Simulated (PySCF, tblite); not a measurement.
# C4H10B2OS: geometry, infrared bands and NMR shifts

What infrared bands and NMR shifts should C4H10B2OS (`BOB(SC)C1CC1`) show?

Programs: tblite 0.8.0 and PySCF 2.14.0, with density-fitted response routines of our own. Each step states its level of theory. These are calculated values for one molecule in the gas phase, unless marked as measured. Atoms are numbered from 0 throughout.

**1. The molecule as given**

18 atoms, charge 0, multiplicity 1; geometry from: force field or distance geometry start.

Bonds of the start (Å): B0–O1 1.46, O1–B2 1.47, B2–S3 1.86, S3–C4 1.80, B2–C5 1.61, C5–C6 1.52, C6–C7 1.51, C7–C5 1.48, B0–H8 1.19, B0–H9 1.17, C4–H10 1.10, C4–H11 1.09, C4–H12 1.12, C5–H13 1.10, C6–H14 1.10, C6–H15 1.14, C7–H16 1.12, C7–H17 1.11.

**2. Relaxing the molecule with GFN2-xTB**

The job: settings as JSON, then the geometry in Å.

```
{"job": {"kind": "relax", "xc": "GFN2-xTB", "basis": "xTB"}, "charge": 0, "multiplicity": 1}
B      0.716900     2.070500    -0.087200
O      0.518100     1.186800     1.058600
B      0.107400    -0.113300     0.509200
S      1.271200    -1.538000     0.776200
C      2.659800    -1.312900    -0.353500
C     -0.891700    -0.016800    -0.744700
C     -2.291000     0.385600    -0.305200
C     -2.010500    -0.978800    -0.882400
H     -0.294200     2.337000    -0.663100
H      1.646100     2.770100    -0.184200
H      2.965400    -2.309000    -0.716400
H      3.531100    -0.843100     0.108900
H      2.306500    -0.683100    -1.209200
H     -0.489500     0.466700    -1.649900
H     -2.708900     1.195500    -0.919600
H     -2.473500     0.376300     0.815100
H     -2.528500    -1.114100    -1.866800
H     -2.043600    -1.873000    -0.227100
```

Launch:

```
$ OMP_NUM_THREADS=1 python probes_run.py task.json out
```

This one command runs all jobs of the session in turn.

The log of the run:

```text
step      E/eV     max force
  0    -637.51131    3.630
  1    -638.06885    2.304
  2    -638.37675    2.305
  3    -638.50085    1.200
  4    -638.65629    0.712
  5    -638.70525    0.715
  6    -638.77013    0.615
  7    -638.81041    0.672
  8    -638.87282    0.705
  9    -638.93775    0.767
 10    -639.01832    0.780
 11    -639.08236    0.676
 12    -639.12998    0.665
 13    -639.16508    0.498
 14    -639.20459    0.500
 15    -639.22837    0.399
 16    -639.24452    0.282
 17    -639.25472    0.439
 18    -639.26758    0.278
 19    -639.28159    0.309
 20    -639.29225    0.256
 21    -639.30355    0.309
 22    -639.32130    0.447
 23    -639.34320    0.548
 24    -639.36778    0.510
 25    -639.39362    0.411
 26    -639.42440    0.478
 27    -639.46147    0.456
 28    -639.49987    0.769
 29    -639.50759    0.744
 30    -639.54775    0.442
 31    -639.56401    0.279
 32    -639.58006    0.252
 33    -639.59313    0.466
 34    -639.60851    0.465
 35    -639.62018    0.332
 36    -639.62972    0.222
 37    -639.63998    0.316
 38    -639.65338    0.434
 39    -639.67060    0.427
 40    -639.68801    0.341
 41    -639.70794    0.370
 42    -639.72403    0.536
 43    -639.74943    0.433
 44    -639.77400    0.387
 45    -639.79376    0.400
 46    -639.82051    0.441
 47    -639.83635    0.744
 48    -639.85799    0.465
 49    -639.88306    0.359
 50    -639.91308    0.383
 51    -639.93891    0.416
 52    -639.95713    0.410
 53    -639.97329    0.264
 54    -639.98167    0.508
 55    -639.99434    0.345
 56    -640.00297    0.214
 57    -640.01295    0.212
 58    -640.01900    0.204
 59    -640.02580    0.206
 60    -640.03315    0.178
 61    -640.03801    0.217
 62    -640.04231    0.197
 63    -640.04514    0.134
 64    -640.04800    0.116
 65    -640.05055    0.103
 66    -640.05256    0.123
 67    -640.05533    0.152
 68    -640.05865    0.173
 69    -640.06248    0.187
 70    -640.06596    0.153
 71    -640.06832    0.092
 72    -640.06980    0.098
 73    -640.07116    0.089
 74    -640.07255    0.084
 75    -640.07373    0.066
 76    -640.07461    0.064
 77    -640.07542    0.067
 78    -640.07635    0.072
 79    -640.07744    0.073
 80    -640.07864    0.071
 81    -640.07993    0.066
 82    -640.08130    0.083
 83    -640.08271    0.088
 84    -640.08415    0.103
 85    -640.08575    0.103
 86    -640.08760    0.086
 87    -640.08954    0.114
 88    -640.09126    0.111
 89    -640.09267    0.087
 90    -640.09397    0.075
 91    -640.09536    0.099
 92    -640.09679    0.113
 93    -640.09808    0.080
 94    -640.09919    0.083
 95    -640.10015    0.063
 96    -640.10096    0.081
 97    -640.10169    0.078
 98    -640.10246    0.061
 99    -640.10355    0.065
100    -640.10451    0.081
101    -640.10551    0.088
102    -640.10624    0.086
103    -640.10693    0.070
104    -640.10769    0.065
105    -640.10853    0.062
106    -640.10926    0.057
107    -640.10978    0.048
108    -640.11011    0.039
109    -640.11037    0.033
110    -640.11062    0.033
111    -640.11089    0.037
112    -640.11118    0.039
113    -640.11149    0.041
114    -640.11183    0.039
115    -640.11224    0.044
116    -640.11269    0.069
117    -640.11321    0.082
118    -640.11388    0.074
119    -640.11490    0.083
120    -640.11654    0.092
121    -640.11910    0.143
122    -640.12188    0.210
123    -640.12560    0.185
124    -640.12840    0.112
125    -640.13120    0.100
126    -640.13234    0.166
127    -640.13370    0.135
128    -640.13453    0.155
129    -640.13529    0.119
130    -640.13645    0.070
131    -640.13805    0.085
132    -640.13960    0.113
133    -640.14124    0.098
134    -640.14316    0.109
135    -640.14569    0.131
136    -640.14907    0.170
137    -640.15482    0.180
138    -640.16101    0.176
139    -640.16225    0.221
140    -640.16655    0.156
141    -640.16889    0.139
142    -640.17174    0.108
143    -640.17462    0.082
144    -640.17595    0.100
145    -640.17724    0.099
146    -640.17855    0.110
147    -640.17985    0.081
148    -640.18101    0.075
149    -640.18196    0.086
150    -640.18329    0.088
151    -640.18528    0.103
152    -640.18788    0.126
153    -640.19129    0.120
154    -640.18048    0.381
155    -640.19520    0.096
156    -640.19703    0.086
157    -640.19327    0.292
158    -640.20068    0.076
159    -640.20195    0.071
160    -640.20344    0.094
161    -640.20431    0.052
162    -640.20478    0.039
163    -640.20511    0.043
164    -640.20523    0.027
165    -640.20537    0.026
166    -640.20546    0.017
167    -640.20551    0.031
168    -640.20555    0.024
169    -640.20558    0.019
170    -640.20560    0.010
171    -640.20562    0.010
172    -640.20563    0.011
173    -640.20565    0.010
```

Hardware: 1 thread of Arm Neoverse N1, shared host.

The steps of the relaxation: (not every step is listed)

```
step  energy from step 0 (eV)  largest force (eV/Å)
   0                   0.0000                3.6296
   1                  -0.5575                2.3037
   2                  -0.8654                2.3047
   3                  -0.9895                1.1996
   4                  -1.1450                0.7121
   5                  -1.1939                0.7147
   6                  -1.2588                0.6149
   7                  -1.2991                0.6722
   8                  -1.3615                0.7054
  24                  -1.8565                0.5104
  40                  -2.1767                0.3405
  56                  -2.4917                0.2136
  72                  -2.5585                0.0981
  88                  -2.5800                0.1109
 104                  -2.5964                0.0651
 120                  -2.6052                0.0919
 136                  -2.6378                0.1705
 152                  -2.6766                0.1262
 168                  -2.6942                0.0242
 169                  -2.6943                0.0193
 170                  -2.6943                0.0100
 171                  -2.6943                0.0096
 172                  -2.6943                0.0110
 173                  -2.6943                0.0102
```

Close pairs (by a distance rule), those that changed most:

```
  bond  before (Å)  after (Å)  change (Å)
 O1–B2       1.470      1.308      -0.162
 B0–O1       1.461      1.301      -0.160
C6–H15       1.135      1.079      -0.056
C7–H16       1.121      1.079      -0.041
 B2–C5       1.606      1.569      -0.037
C4–H12       1.120      1.086      -0.034
 C5–C7       1.482      1.514      +0.032
C7–H17       1.109      1.079      -0.030
```

The final coordinates are the input of the step that follows.

**3. Vibrational analysis with GFN2-xTB**

The job: settings as JSON, then the geometry in Å.

```
{"job": {"kind": "ir", "xc": "GFN2-xTB", "basis": "xTB"}, "charge": 0, "multiplicity": 1}
B      1.700308     2.179229    -0.593329
O      0.839791     1.208294    -0.495608
B      0.034571     0.181511    -0.405487
S      0.718298    -1.432657     0.126195
C      2.466891    -1.021188     0.438864
C     -1.493664     0.282460    -0.746686
C     -2.524769    -0.514708     0.023775
C     -2.231060    -0.874025    -1.387251
H      1.906572     2.868346     0.342404
H      2.259657     2.355661    -1.618604
H      2.996108    -1.962361     0.543242
H      2.542959    -0.446766     1.357616
H      2.867471    -0.452262    -0.394800
H     -1.828947     1.265143    -1.066033
H     -3.462897    -0.032620     0.253648
H     -2.165034    -1.174794     0.798020
H     -2.963322    -0.644531    -2.146387
H     -1.671694    -1.778414    -1.570756
```

The log of the run:

```text
mode    cm-1     km/mol
  1      40.5      1.20
  2      56.1      0.94
  3      77.9      2.82
  4      99.9      0.68
  5     119.3      1.20
  6     127.6      1.01
  7     204.7      0.47
  8     225.4      0.88
  9     318.7      0.69
 10     368.6      0.66
 11     397.7      3.20
 12     505.7     26.93
 13     508.0     23.58
 14     730.4      4.69
 15     802.3      5.84
 16     867.0      7.37
 17     877.3    133.57
 18     888.3     87.64
 19     937.4      1.48
 20     944.7      0.19
 21     950.8     54.58
 22     958.6      8.93
 23     999.9     28.43
 24    1068.2     85.32
 25    1070.5     11.56
 26    1073.5      0.24
 27    1107.6     68.58
 28    1115.0      0.30
 29    1163.3      0.40
 30    1234.5     19.92
 31    1257.8      4.91
 32    1319.2      2.47
 33    1356.5     19.77
 34    1434.0      0.41
 35    1449.4      4.61
 36    1455.8      4.95
 37    1480.3      0.86
 38    1570.8    509.91
 39    2530.1    201.73
 40    2541.8    183.92
 41    3016.8     39.71
 42    3029.5      7.22
 43    3034.2      9.81
 44    3062.0      3.16
 45    3085.6     23.88
 46    3087.0     19.57
 47    3096.6      7.60
 48    3112.9     72.72
```

Hardware: 1 thread of Arm Neoverse N1, shared host.

The strongest bands and the atoms that carry them (share of the mass-weighted mode):

```
cm⁻¹  km/mol                                   atoms
 877   133.6               H9 36 %, H8 35 %, B0 26 %
 888    87.6             B2 43 %, H14 12 %, H16 11 %
1068    85.3                        B2 26 %, C5 11 %
1108    68.6              B2 33 %, H13 19 %, C5 10 %
1571   509.9               O1 57 %, B0 23 %, B2 19 %
2530   201.7                        H9 82 %, H8 14 %
2542   183.9                        H8 79 %, H9 11 %
3113    72.7  H17 33 %, H15 30 %, H16 14 %, H14 13 %
```

**4. NMR shieldings: PBE0/pcSseg-1**

Same as in step 3 but for these lines:

```diff
@@ -1,2 +1,2 @@
-{"job": {"kind": "ir", "xc": "GFN2-xTB", "basis": "xTB"}, "charge": 0, "multiplicity": 1}
+{"job": {"kind": "nmr", "xc": "PBE0", "basis": "pcSseg-1"}, "charge": 0, "multiplicity": 1}
 B      1.700308     2.179229    -0.593329
```

With the program's defaults for keys left out, this is: GIAO PBE0/pcSseg-1 NMR shielding, non-relativistic, gas phase.

The log of the run:

```text
coarse grid: 15432 points
cycle   1  E = -680.9627454248  dE =  1.053e+00  |g| = 6.249e-01  |ddm| = 3.667e+00
cycle   2  E = -680.8742315787  dE =  8.851e-02  |g| = 9.438e-01  |ddm| = 1.018e+00
cycle   3  E = -681.0387770151  dE = -1.645e-01  |g| = 1.111e-01  |ddm| = 6.406e-01
cycle   4  E = -681.0411715960  dE = -2.395e-03  |g| = 4.107e-02  |ddm| = 1.209e-01
cycle   5  E = -681.0415719753  dE = -4.004e-04  |g| = 6.729e-03  |ddm| = 3.870e-02
cycle   6  E = -681.0415826675  dE = -1.069e-05  |g| = 2.246e-03  |ddm| = 9.053e-03
cycle   7  E = -681.0415838400  dE = -1.173e-06  |g| = 4.996e-04  |ddm| = 2.445e-03
final grid: 143928 points
cycle   8  E = -681.1013800749  dE = -5.453e-05  |g| = 1.213e-02  |ddm| = 3.174e-02
cycle   9  E = -681.1013549363  dE =  2.514e-05  |g| = 1.679e-02  |ddm| = 1.936e-02
cycle  10  E = -681.1014123650  dE = -5.743e-05  |g| = 1.544e-03  |ddm| = 1.101e-02
cycle  11  E = -681.1014128681  dE = -5.031e-07  |g| = 3.681e-04  |ddm| = 1.483e-03
cycle  12  E = -681.1014128953  dE = -2.717e-08  |g| = 7.520e-05  |ddm| = 3.480e-04
cycle  13  E = -681.1014128966  dE = -1.272e-09  |g| = 2.924e-05  |ddm| = 8.627e-05
cycle  14  E = -681.1014128968  dE = -1.937e-10  |g| = 6.271e-06  |ddm| = 2.813e-05
converged SCF energy = -681.1014128968

GIAO shielding tensors (ppm)
atom      isotropic    diamagn.    paramagn.     s11        s22        s33       span
  0 B       59.465     196.078    -136.614     11.426     56.400    110.568     99.142
  1 O       35.420     390.248    -354.828   -117.946     56.638    167.566    285.511
  2 B       57.015     195.515    -138.500     10.603     64.954     95.487     84.884
  3 S      594.878    1060.565    -465.687    453.415    619.246    711.974    258.559
  4 C      173.925     251.253     -77.328    165.378    166.539    189.858     24.480
  5 C      180.352     250.869     -70.517    137.095    171.328    232.634     95.539
  6 C      176.870     252.345     -75.474    147.554    172.762    210.295     62.741
  7 C      177.071     254.906     -77.835    147.910    173.004    210.299     62.389
  8 H       26.218      30.913      -4.695     25.429     25.629     27.594      2.165
  9 H       26.190      30.218      -4.028     25.409     25.578     27.582      2.172
 10 H       29.794      28.924       0.869     23.911     27.139     38.331     14.420
 11 H       29.738      30.881      -1.143     24.096     27.141     37.978     13.882
 12 H       29.850      30.853      -1.003     24.360     28.505     36.685     12.325
 13 H       31.532      31.915      -0.383     24.313     28.581     41.703     17.390
 14 H       30.911      30.072       0.838     24.890     26.264     41.578     16.689
 15 H       31.095      32.105      -1.009     24.377     29.961     38.948     14.571
 16 H       30.916      30.082       0.835     24.901     26.253     41.595     16.694
 17 H       31.127      32.167      -1.040     24.378     30.058     38.947     14.569
```

It took 59 s on 1 thread of Arm Neoverse N1, shared host; peak memory 0.86 GiB.

Shifts follow as δ = σ(reference) − σ, with reference shieldings (ppm) from runs at the same level and on the same kind of geometry: 1H TMS 31.72, 13C TMS 186.9, 17O H2O 336.1, 11B BF3·OEt2 100.1, 33S CS2 504. The references are single molecules in the gas phase, so shifts against H2O, NH3, PH3, H3PO4 or CFCl3 are not on the usual liquid scales and can be off by tens of ppm. Atoms listed in one row are averaged.

```
        atoms                               environment  σ (ppm)  δ (ppm)  δ scaled to CDCl3
           C4                 methyl carbon bonded to S    173.9     13.0                6.4
       C6, C7                three-membered-ring carbon    177.0     10.0                7.8
           C5                three-membered-ring carbon    180.4      6.6                4.5
       H8, H9           hydrogen on a boron bonded to O    26.20     5.51                  –
H10, H11, H12   hydrogen on a methyl carbon bonded to S    29.79     1.92               1.92
     H14, H16  hydrogen on a three-membered-ring carbon    30.91     0.80               0.86
     H15, H17  hydrogen on a three-membered-ring carbon    31.11     0.61               0.68
          H13  hydrogen on a three-membered-ring carbon    31.53     0.18               0.28
           B2                   boron bonded to C, O, S     57.0     43.1                  –
           B0                    boron bonded to O, 2 H     59.5     40.6                  –
           O1                      oxygen bonded to 2 B     35.4    300.7                  –
           S3                     sulfur bonded to C, B      595      -91                  –
```

The scaled column applies a straight-line fit of computed shieldings to shifts measured in CDCl3, with any fitted terms for Cl, Br or S neighbours (root-mean-square error 0.16 ppm for H, 1.9 ppm for C).

Charges from the same density, by scheme (e):

```
 atoms  Mulliken    IAO  Hirshfeld  ESP fit
    B0      0.23   0.16       0.18     0.22
    O1     -0.35  -0.32      -0.15    -0.04
    B2      0.58   0.24       0.19     0.19
    S3     -0.25   0.03      -0.04    -0.16
    C4     -0.38  -0.49      -0.12    -0.48
    C5     -0.47  -0.28      -0.12    -0.28
C6, C7     -0.21  -0.27      -0.09    -0.23
```

Mayer bond orders: B0–O1 1.21, O1–B2 1.11, B2–S3 1.09, S3–C4 1.00, B2–C5 0.95, C5–C6 0.94, C6–C7 0.99, C7–C5 0.94.

Ring of atoms C5, C6, C7: NICS(0) -44.5, NICS(1) -8.7, NICS(1)zz -26.7 ppm (means of both faces).

In rings of three or four atoms NICS is ruled by the nearby σ bonds, so it says little on aromaticity.

**5. Outcome**

| quantity | value |
| --- | --- |
| strongest single infrared mode (GFN2-xTB) | 1571 cm⁻¹, 510 km/mol |
| zero-point energy (GFN2-xTB) | 86.9 kcal/mol |
| 13C shifts against TMS (PBE0/pcSseg-1, means over atoms taken as alike) | 13.0, 10.0, 6.6 ppm |
| 1H shifts against TMS (PBE0/pcSseg-1, means over atoms taken as alike) | 5.51, 1.92, 0.80, 0.61, 0.18 ppm |
| 11B shifts against BF3·OEt2 (PBE0/pcSseg-1) | 43.1, 40.6 ppm |
| 17O shifts against H2O (PBE0/pcSseg-1) | 300.7 ppm |
| 33S shifts against CS2 (PBE0/pcSseg-1) | -91 ppm |

**Reading.** Relaxing lowered the energy by 2.694 eV in 173 steps; the close pair that moved most is O1–B2, from 1.470 to 1.308 Å. All 48 modes are real, so the xTB geometry is a minimum. The strongest single mode, at 1571 cm⁻¹, moves mainly O1. GFN2-xTB is a fitted tight-binding method: band positions and strengths are rough. Its intensities can rank the bands wrongly. At PBE0/pcSseg-1: The largest span, 286 ppm, is at O1, where the paramagnetic term is -355 ppm.
